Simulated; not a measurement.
**Ca+ (doublet): energies up the ladder**

The task, for Ca+ (doublet): energies up the ladder. Charge +1. Spin multiplicity 2.

Program: an electronic-structure code. Level of theory: the levels named in each step. These are calculated values, not measurements.

## Step 1: Starting point

Coordinates:

```xyz
1

Ca    0.0000    0.0000    0.0000
```

## Step 2: Single point, PBE0/def2-TZVPP

Contents of input.yaml:

```yaml
crystal:
  periodic: [false, false, false]
  atoms:
    - { symbol: Ca, position_ang: [0.0, 0.0, 0.0] }
magnetization:
  spin_polarized: true
  initial_magnetization: 1
total_charge: 1
basis:
  gaussian: { orbitals: def2-TZVPP }
hamiltonian:
  xc: pbe0
```

Started as:

```bash
$ dft run input.yaml --threads 1 --pin off --max-ram 2560MiB --backend cpu --events-out ev --progress --plain --runs-dir out
```

Output:

```text
Warning: RAYON_NUM_THREADS=1 ignored (pool sized by the plan → 1); use --threads N
Engine: dft, aarch64-unknown-linux-gnu
Functional definition: PBE0
  parameter a = 0.25
  parameter kappa = 0.804
  parameter beta = 0.06672455060314922
  exchange = (1 - a)*pbe_x(kappa = kappa, mu = beta*pi^2/3) + a*exact_x
  correlation = pbe_c(beta = beta)
199 factors; integrals over basis functions are off by at most 1.7e-4 eV
mean field evaluation 1: about -18426.3272 eV, gradient 1.5e0 eV
mean field evaluation 2: about -18426.3386 eV, gradient 6.2e-1 eV
mean field evaluation 4: about -18426.3373 eV, gradient 6.2e-1 eV
mean field evaluation 8: about -18426.3386 eV, gradient 1.2e-4 eV
mean field evaluation 16: about -18426.3386 eV, gradient 1.2e-5 eV
mean field -18426.33856036 eV, -677.1554522725 hartree, gradient 1.2e-5 eV, S^2 0.750080; 2 other end points of the search recorded, 0 dependent functions left out
reference -18426.33858950 eV, -677.1554533434 hartree; 10, 9 occupied and 26, 27 virtual orbitals, 199 factors
Total energy: -18426.33858950 eV, -677.1554533434 hartree
```

It took 1.4 s on 1 thread of Arm Neoverse V1, shared host; peak memory 0.083 GiB.

## Step 3: Single point, PBE/def2-TZVPP

input.yaml: that of step 2 with these lines changed.

```diff
@@ -11,2 +11,2 @@
 hamiltonian:
-  xc: pbe0
+  xc: pbe
```

Started as:

```bash
$ dft run input.yaml --threads 1 --pin off --max-ram 2560MiB --backend cpu --events-out ev --progress --plain --runs-dir out
```

Output:

```text
Warning: RAYON_NUM_THREADS=1 ignored (pool sized by the plan → 1); use --threads N
Engine: dft, aarch64-unknown-linux-gnu
Functional definition: PBE
  parameter kappa = 0.804
  parameter beta = 0.06672455060314922
  exchange = pbe_x(kappa = kappa, mu = beta*pi^2/3)
  correlation = pbe_c(beta = beta)
294 factors; their error is unknown
mean field evaluation 1: about -18424.9840 eV, gradient 1.9e0 eV
mean field evaluation 2: about -18424.9942 eV, gradient 1.1e0 eV
mean field evaluation 4: about -18424.9796 eV, gradient 2.2e-2 eV
mean field evaluation 8: about -18424.9796 eV, gradient 6.3e-5 eV
mean field evaluation 16: about -18423.0676 eV, gradient 1.0e1 eV
mean field evaluation 32: about -18423.5804 eV, gradient 8.0e-3 eV
mean field evaluation 64: about -18424.9504 eV, gradient 6.8e-1 eV
mean field -18424.97964790 eV, -677.1055131604 hartree, gradient 1.2e-5 eV, S^2 0.750072; 8 other end points of the search recorded, 0 dependent functions left out
reference -18424.97968630 eV, -677.1055145719 hartree; 10, 9 occupied and 26, 27 virtual orbitals, 294 factors
Total energy: -18424.97968630 eV, -677.1055145719 hartree
```

Wall time 2.5 s (1 thread of Arm Neoverse V1, shared host); peak memory 0.087 GiB.

## Step 4: Single point, r2SCAN/def2-TZVPP

input.yaml: that of step 3 with these lines changed.

```diff
@@ -11,2 +11,2 @@
 hamiltonian:
-  xc: pbe
+  xc: r2scan
```

Started as:

```bash
$ dft run input.yaml --threads 1 --pin off --max-ram 2560MiB --backend cpu --events-out ev --progress --plain --runs-dir out
```

Output:

```text
Warning: RAYON_NUM_THREADS=1 ignored (pool sized by the plan → 1); use --threads N
Engine: dft, aarch64-unknown-linux-gnu
Functional definition: r2SCAN
  parameter k0 = 0.174
  parameter k1 = 0.065
  parameter a1 = 4.9479
  exchange = r2scan_x(k0 = k0, k1 = k1, a1 = a1)
  correlation = r2scan_c
294 factors; their error is unknown
mean field evaluation 1: about -18430.0701 eV, gradient 1.5e0 eV
mean field evaluation 2: about -18430.0793 eV, gradient 7.0e-1 eV
mean field evaluation 4: about -18430.0612 eV, gradient 3.1e-2 eV
mean field evaluation 8: about -18430.0612 eV, gradient 3.5e-5 eV
mean field evaluation 16: about -18428.6925 eV, gradient 2.7e-1 eV
mean field evaluation 32: about -18428.6895 eV, gradient 1.1e-4 eV
mean field evaluation 64: about -18430.0296 eV, gradient 7.7e-1 eV
mean field -18430.06122732 eV, -677.2922577600 hartree, gradient 2.4e-5 eV, S^2 0.750236; 8 other end points of the search recorded, 0 dependent functions left out
reference -18430.06124287 eV, -677.2922583314 hartree; 10, 9 occupied and 26, 27 virtual orbitals, 294 factors
Total energy: -18430.06124287 eV, -677.2922583314 hartree
```

It took 5.7 s on 1 thread of Arm Neoverse V1, shared host; peak memory 0.12 GiB.

## Step 5: Single point, B3LYP/def2-TZVPP

input.yaml: that of step 4 with these lines changed.

```diff
@@ -11,2 +11,2 @@
 hamiltonian:
-  xc: r2scan
+  xc: { name: B3LYP }
```

Started as:

```bash
$ dft run input.yaml --threads 1 --pin off --max-ram 2560MiB --backend cpu --events-out ev --progress --plain --runs-dir out
```

Output:

```text
Warning: RAYON_NUM_THREADS=1 ignored (pool sized by the plan → 1); use --threads N
Engine: dft, aarch64-unknown-linux-gnu
Functional definition: B3LYP
  parameter a0 = 0.2
  parameter ax = 0.72
  parameter ac = 0.81
  exchange = (1 - a0 - ax)*slater_x + ax*b88_x + a0*exact_x
  correlation = (1 - ac)*vwn_rpa_c + ac*lyp_c
199 factors; integrals over basis functions are off by at most 1.7e-4 eV
mean field evaluation 1: about -18431.6319 eV, gradient 1.5e0 eV
mean field evaluation 2: about -18431.6415 eV, gradient 7.2e-1 eV
mean field evaluation 4: about -18431.6399 eV, gradient 7.2e-1 eV
mean field evaluation 8: about -18431.6416 eV, gradient 7.6e-5 eV
mean field evaluation 16: about -18430.9154 eV, gradient 4.7e0 eV
mean field -18431.64155705 eV, -677.3503338062 hartree, gradient 2.0e-5 eV, S^2 0.750027; 2 other end points of the search recorded, 0 dependent functions left out
reference -18431.64172446 eV, -677.3503399584 hartree; 10, 9 occupied and 26, 27 virtual orbitals, 199 factors
Total energy: -18431.64172446 eV, -677.3503399584 hartree
```

It took 0.97 s on 1 thread of Arm Neoverse V1, shared host; peak memory 0.084 GiB.

## Step 6: Single point, wB97M-V/def2-TZVPP

input.yaml: that of step 5 with these lines changed.

```diff
@@ -11,2 +11,2 @@
 hamiltonian:
-  xc: { name: B3LYP }
+  xc: { name: wB97M-V }
```

Started as:

```bash
$ dft run input.yaml --threads 1 --pin off --max-ram 2560MiB --backend cpu --events-out ev --progress --plain --runs-dir out
```

Output, shortened:

```text
Warning: RAYON_NUM_THREADS=1 ignored (pool sized by the plan → 1); use --threads N
[...]
Functional definition: wB97M-V
[...]
  gx(w, u) = 1 - cx + cx01*u + cx10*w
  gss(w, u) = css00 + css04*u^4 + css10*w + css20*w^2 + css43*w^4*u^3
  gos(w, u) = cos00 + cos10*w + (cos20 + cos21*u)*w^2 + (cos60 + cos61*u)*w^6
[...]
      + integral(e_c_pw_mod_opposite_spin*gos(b97_w_opposite, b97_u_opposite)) + vv10(b, c)
199 factors; integrals over basis functions are off by at most 1.7e-4 eV
68 factors; integrals over basis functions are off by at most 6.9e-4 eV
[...]
mean field -18430.35914435 eV, -677.3032060087 hartree, gradient 2.0e-5 eV, S^2 0.750037; 6 other end points of the search recorded, 0 dependent functions left out
reference -18430.35918119 eV, -677.3032073624 hartree; 10, 9 occupied and 26, 27 virtual orbitals, 199 factors
Total energy: -18430.35918119 eV, -677.3032073624 hartree
```

Wall time 4.7 s (1 thread of Arm Neoverse V1, shared host); peak memory 0.18 GiB.

## Step 7: Single point, B2PLYP/def2-TZVPP

input.yaml: that of step 6 with these lines changed.

```diff
@@ -11,2 +11,2 @@
 hamiltonian:
-  xc: { name: wB97M-V }
+  xc: { name: B2PLYP }
```

Started as:

```bash
$ dft run input.yaml --threads 1 --pin off --max-ram 2560MiB --backend cpu --events-out ev --progress --plain --runs-dir out
```

Output, shortened:

```text
Warning: RAYON_NUM_THREADS=1 ignored (pool sized by the plan → 1); use --threads N
[...]
Functional definition: B2PLYP
[...]
199 factors; integrals over basis functions are off by at most 1.7e-4 eV
[...]
mean field -18425.73027689 eV, -677.1330982672 hartree, gradient 6.7e-6 eV, S^2 0.750055; 0 other end points of the search recorded, 0 dependent functions left out
5 core orbitals not correlated: weight in the atoms' cores, before any rotation towards them, 1.000 or more for the frozen orbitals, at most 0.000 for the correlated occupied ones
reference -18425.73038482 eV, -677.1331022336 hartree; 5, 4 occupied and 26, 27 virtual orbitals, 199 factors
second order -5.70271937 eV of doubles, -0.00000000 eV of singles
Total energy: -18427.27011905 eV, -677.1896864228 hartree
```

Run time: 1 s. Hardware: 1 thread of Arm Neoverse V1, shared host; peak memory 0.086 GiB.

## Step 8: Single point, LDA/def2-TZVPP

input.yaml: that of step 7 with these lines changed.

```diff
@@ -11,2 +11,2 @@
 hamiltonian:
-  xc: { name: B2PLYP }
+  xc: lda
```

Started as:

```bash
$ dft run input.yaml --threads 1 --pin off --max-ram 2560MiB --backend cpu --events-out ev --progress --plain --runs-dir out
```

Output:

```text
Warning: RAYON_NUM_THREADS=1 ignored (pool sized by the plan → 1); use --threads N
Engine: dft, aarch64-unknown-linux-gnu
Functional definition: SPW92
  exchange = slater_x
  correlation = pw_c
294 factors; their error is unknown
mean field evaluation 1: about -18380.7359 eV, gradient 1.6e0 eV
mean field evaluation 2: about -18380.7429 eV, gradient 9.6e-1 eV
mean field evaluation 4: about -18380.7272 eV, gradient 2.0e-2 eV
mean field evaluation 8: about -18380.7272 eV, gradient 1.2e-5 eV
mean field evaluation 16: about -18379.2354 eV, gradient 4.0e-4 eV
mean field evaluation 32: about -18380.7272 eV, gradient 2.5e-5 eV
mean field evaluation 64: about -18379.6997 eV, gradient 2.5e0 eV
mean field -18380.72717974 eV, -675.4792649511 hartree, gradient 5.0e-6 eV, S^2 0.750088; 8 other end points of the search recorded, 0 dependent functions left out
reference -18380.72720687 eV, -675.4792659480 hartree; 10, 9 occupied and 26, 27 virtual orbitals, 294 factors
Total energy: -18380.72720687 eV, -675.4792659480 hartree
```

Wall time 1.3 s (1 thread of Arm Neoverse V1, shared host); peak memory 0.08 GiB.

## Step 9: Single point, PBE0/def2-SVP

input.yaml: that of step 8 with these lines changed.

```diff
@@ -9,4 +9,4 @@
 basis:
-  gaussian: { orbitals: def2-TZVPP }
+  gaussian: { orbitals: def2-SVP }
 hamiltonian:
-  xc: lda
+  xc: pbe0
```

Started as:

```bash
$ dft run input.yaml --threads 1 --pin off --max-ram 2560MiB --backend cpu --events-out ev --progress --plain --runs-dir out
```

Output:

```text
Warning: RAYON_NUM_THREADS=1 ignored (pool sized by the plan → 1); use --threads N
Engine: dft, aarch64-unknown-linux-gnu
Functional definition: PBE0
  parameter a = 0.25
  parameter kappa = 0.804
  parameter beta = 0.06672455060314922
  exchange = (1 - a)*pbe_x(kappa = kappa, mu = beta*pi^2/3) + a*exact_x
  correlation = pbe_c(beta = beta)
144 factors; integrals over basis functions are off by at most 1.8e-4 eV
mean field evaluation 1: about -18423.9458 eV, gradient 4.4e-1 eV
mean field evaluation 2: about -18423.9453 eV, gradient 4.3e-1 eV
mean field evaluation 4: about -18423.9492 eV, gradient 4.6e-2 eV
mean field evaluation 8: about -18423.9493 eV, gradient 3.5e-5 eV
mean field evaluation 16: about -18423.4346 eV, gradient 2.8e0 eV
mean field -18423.94929147 eV, -677.0676482601 hartree, gradient 3.5e-5 eV, S^2 0.750051; 4 other end points of the search recorded, 0 dependent functions left out
reference -18423.94933271 eV, -677.0676497756 hartree; 10, 9 occupied and 14, 15 virtual orbitals, 144 factors
Total energy: -18423.94933271 eV, -677.0676497756 hartree
```

Run time: 1 s. Hardware: 1 thread of Arm Neoverse V1, shared host; peak memory 0.083 GiB.

## Step 10: Single point, PBE/def2-SVP

input.yaml: that of step 9 with these lines changed.

```diff
@@ -11,2 +11,2 @@
 hamiltonian:
-  xc: pbe0
+  xc: pbe
```

Started as:

```bash
$ dft run input.yaml --threads 1 --pin off --max-ram 2560MiB --backend cpu --events-out ev --progress --plain --runs-dir out
```

Output:

```text
Warning: RAYON_NUM_THREADS=1 ignored (pool sized by the plan → 1); use --threads N
Engine: dft, aarch64-unknown-linux-gnu
Functional definition: PBE
  parameter kappa = 0.804
  parameter beta = 0.06672455060314922
  exchange = pbe_x(kappa = kappa, mu = beta*pi^2/3)
  correlation = pbe_c(beta = beta)
265 factors; their error is unknown
mean field evaluation 1: about -18422.5572 eV, gradient 4.1e-1 eV
mean field evaluation 2: about -18422.5584 eV, gradient 6.0e-2 eV
mean field evaluation 4: about -18422.5528 eV, gradient 2.0e-4 eV
mean field evaluation 8: about -18422.5528 eV, gradient 4.5e-5 eV
mean field evaluation 16: about -18420.8976 eV, gradient 5.2e0 eV
mean field evaluation 32: about -18422.5236 eV, gradient 1.1e0 eV
mean field -18422.55278680 eV, -677.0163276602 hartree, gradient 5.2e-6 eV, S^2 0.750038; 8 other end points of the search recorded, 0 dependent functions left out
reference -18422.55285603 eV, -677.0163302044 hartree; 10, 9 occupied and 14, 15 virtual orbitals, 265 factors
Total energy: -18422.55285603 eV, -677.0163302044 hartree
```

Run time: 2.4 s. Hardware: 1 thread of Arm Neoverse V1, shared host; peak memory 0.084 GiB.

## Step 11: Total energies

```csv
level,energy (eV),CPU time
PBE0/def2-TZVPP,-18426.3386,1.4 s
PBE/def2-TZVPP,-18424.9797,2.5 s
r2SCAN/def2-TZVPP,-18430.0612,5.7 s
B3LYP/def2-TZVPP,-18431.6417,0.97 s
wB97M-V/def2-TZVPP,-18430.3592,4.7 s
B2PLYP/def2-TZVPP,-18427.2701,1 s
LDA/def2-TZVPP,-18380.7272,1.3 s
PBE0/def2-SVP,-18423.9493,1 s
PBE/def2-SVP,-18422.5529,2.4 s
```

## Step 12: Summary of results

| quantity | value |
| --- | --- |
| energy at PBE/def2-SVP | -18422.553 eV |

**Reading.** These totals serve in differences with atoms or fragments at the same level; alone they don't rank the methods.
